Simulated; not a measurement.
# CrGaH4: the cost of one run

Computed with an electronic-structure code (DFT PBE, scalar-relativistic, plane waves, PAW, unless a step's input says otherwise).

**1. The system as given**

The structure is tetragonal, space group I4_1/amd (No. 141). The conventional cell has a = 6.457 Å, b = 6.457 Å, c = 5.847 Å, α = 90.00°, β = 90.00°, γ = 90.00°. Cr (site symmetry -4m2) has 8 H at 2.08 to 2.22 Å in its first shell of neighbours. Ga (site symmetry -4m2) has 4 H at 1.58 Å in its first shell of neighbours. H (site symmetry m) has 1 Ga at 1.58 Å and 2 Cr at 2.08 to 2.22 Å in its first shell of neighbours.

Structure file:

```
CELL_PARAMETERS angstrom
-3.22841 3.22841 2.92355
3.22841 -3.22841 2.92355
3.22841 3.22841 -2.92355
ATOMIC_POSITIONS crystal
Cr 0.75000 0.25000 0.50000
Cr 0.00000 0.00000 0.00000
Ga 0.25000 0.75000 0.50000
Ga 0.50000 0.50000 0.00000
H 0.13680 0.32110 0.81570
H 0.07110 0.75540 0.68430
H 0.50540 0.32110 0.18430
H 0.07110 0.38680 0.31570
H 0.61320 0.92890 0.68430
H 0.67890 0.86320 0.18430
H 0.24460 0.92890 0.31570
H 0.67890 0.49460 0.81570
```

(A quick probe on a coarse mesh, which set the mesh and smearing, is not shown.)

**3. Rough relaxation on the coarse mesh**

input.yaml

```yaml
crystal:
  lattice:
    - [-3.2284132151, 3.2284132151, 2.9235547344]
    - [3.2284132151, -3.2284132151, 2.9235547344]
    - [3.2284132151, 3.2284132151, -2.9235547344]
  atoms:
    - { symbol: Cr, position: [0.75, 0.25, 0.5], spin: 3.74 }
    - { symbol: Cr, position: [0.0, 0.0, 0.0], spin: 3.74 }
    - { symbol: Ga, position: [0.25, 0.75, 0.5] }
    - { symbol: Ga, position: [0.5, 0.5, 0.0] }
    - { symbol: H, position: [0.1368, 0.3211, 0.8157] }
    - { symbol: H, position: [0.0711, 0.7554, 0.6843] }
    - { symbol: H, position: [0.5054, 0.3211, 0.1843] }
    - { symbol: H, position: [0.0711, 0.3868, 0.3157] }
    - { symbol: H, position: [0.6132, 0.9289, 0.6843] }
    - { symbol: H, position: [0.6789, 0.8632, 0.1843] }
    - { symbol: H, position: [0.2446, 0.9289, 0.3157] }
    - { symbol: H, position: [0.6789, 0.4946, 0.8157] }
basis:
  ecutwfc: 420
kpoints:
  mp_grid: { grid: [4, 4, 4] }
hamiltonian:
  xc: pbe
scf:
  occupations: { method: gaussian, width: 0.1 }
  lower_state_search: "off"
output:
  forces: true
  stress: true
  eigenvalues: true
  populations: true
magnetization:
  spin_polarized: true
relax:
  adjacent_minimum: "off"
  f_tol: 0.04
  max_steps: 70
  cell: { stress_tol: 0.4 }
```

Run with:

```sh
$ dft run input.yaml --threads 1 --pin off --max-ram 2560MiB --backend cpu --events-out ev --progress --plain --runs-dir out
```

**Question.** How long does this run take on 1 thread of Arm Neoverse V1, shared host, and how much memory does it need?

About 56 s, with a peak of 0.48 GiB.
